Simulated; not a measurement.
# GaP (P6_3mc): comparison of functionals at one structure

How far apart do the functionals lie for GaP (P6_3mc) at one structure? Wanted for GaP (P6_3mc): a comparison of functionals at one structure.

All numbers are computed with the Python package of the program. The levels of theory stand in the script.

## (1) The system

The structure is hexagonal, space group P6_3mc (No. 186). The conventional cell has a = 3.842 Å, b = 3.842 Å, c = 6.333 Å, α = 90.00°, β = 90.00°, γ = 120.00°. Around Ga (site symmetry 3m) lie 4 P at 2.36 to 2.37 Å. Around P (site symmetry 3m) lie 4 Ga at 2.36 to 2.37 Å.

The script holds or builds the structure itself.

## (2) The script

Contents of gap.py:

```python
'''One structure of GaP under several functionals.'''

import warnings

import dft
import pandas as pd

warnings.simplefilter('ignore', dft.DeckWarning)

system = (
    dft.Lattice.from_parameters(3.84172, 3.84172, 6.33293, alpha=90, beta=90, gamma=120)
    .space_group(186)
    .atom('Ga', (2 / 3, 1 / 3, 0.50005))
    .atom('P', (2 / 3, 1 / 3, 0.87395))
)

setup = (
    system.calculation()
    .kpoints(6, 6, 4, center='gamma')
    .occupations(dft.OccupationsMethod.FIXED)
    .stress()
    .band_table()
)

rows = []
for value in ['lda', 'blyp', 'pbesol']:
    report = setup.functional(value).run(threads=1).report
    rows.append((value, report['free_energy_ev'] / len(report['lattice']['sites']), report['n_iterations'], sum(report['stress_gpa'][i][i] for i in range(3)) / 3, report['gap_by_band_count_ev'], report['n_kpoints']))

table = pd.DataFrame(rows, columns=['functional', 'F/atom (eV)', 'iterations', 'P (GPa)', 'gap by band count (eV)', 'k-points'])
print(table.round(5).to_string(index=False))
```

## (3) The input behind the calls

The package turns the script's settings into the engine's input (first run):

```yaml
crystal:
  lattice:
    a: 3.84172
    b: 3.84172
    c: 6.33293
    alpha: 90.0
    beta: 90.0
    gamma: 120.0
  space_group: 186
  atoms:
    - { symbol: Ga, position: [0.6666666666666666, 0.3333333333333333, 0.50005] }
    - { symbol: P, position: [0.6666666666666666, 0.3333333333333333, 0.87395] }
kpoints:
  mp_grid:
    grid: [6, 6, 4]
    shift: [0.0, 0.0, 0.0]
hamiltonian:
  xc: lda
scf:
  occupations:
    method: fixed
output:
  stress: true
  eigenvalues: true
```

## (4) Running it

Launch:

```console
python gap.py
```

What it wrote:

```text
functional  F/atom (eV)  iterations  P (GPa)  gap by band count (eV)  k-points
       lda  -2216.86475           7 -2.74905                 1.19238        21
      blyp  -2276.69904           7  6.31234                 1.37804        21
    pbesol  -2242.01560           7 -0.55250                 1.26953        21
```

It took 12 s on 1 thread of Arm Neoverse V1, shared host; peak memory 0.41 GiB.

## (5) Inputs of later runs

The engine's inputs for the other runs:

Run 2, against run 1:

```diff
@@ -18 +18 @@
-  xc: lda
+  xc: blyp
```

Run 3, against run 1:

```diff
@@ -18 +18 @@
-  xc: lda
+  xc: pbesol
```

## (6) What each run gave

One row for each of the 3 runs:

| run | functional | energy (eV/atom) | pressure (GPa) | gap on the mesh (eV) | SCF cycles | CPU time (s) |
| --- | --- | --- | --- | --- | --- | --- |
| 1 | lda | -2216.8647 | -2.75 | 1.19 | 7 | 3.6 |
| 2 | blyp | -2276.6990 | 6.31 | 1.38 | 7 | 4 |
| 3 | pbesol | -2242.0156 | -0.55 | 1.27 | 7 | 3.7 |

Totals hang on method, basis and potentials, so only like runs compare.

## (7) Summary of results

| quantity | value |
| --- | --- |
| runs compared | 3 |
| pressure at this cell | -2.7 (lda) to 6.3 GPa (blyp) |
| gap on the mesh | 1.19 (lda) to 1.38 eV (blyp) |

**Reading.** From lowest to highest: LDA (-2.7 GPa), PBEsol (-0.6 GPa) and BLYP (6.3 GPa). At a fixed cell a lower pressure usually means a smaller equilibrium volume, so LDA prefers the smallest cell and BLYP the largest. Gaps by band count in the reports: LDA 1.19 eV, BLYP 1.38 eV and PBEsol 1.27 eV (Kohn-Sham values on this mesh, as a rule under measured gaps). Reading the output:
- Pressure is positive in compression.
- This cell is a computed structure, which may not be the phase found in nature.
- Levels are Kohn-Sham eigenvalues on this mesh, without spin-orbit coupling.
- Total energies of different functionals can't be compared; pressures, moments and gaps at this one structure can.
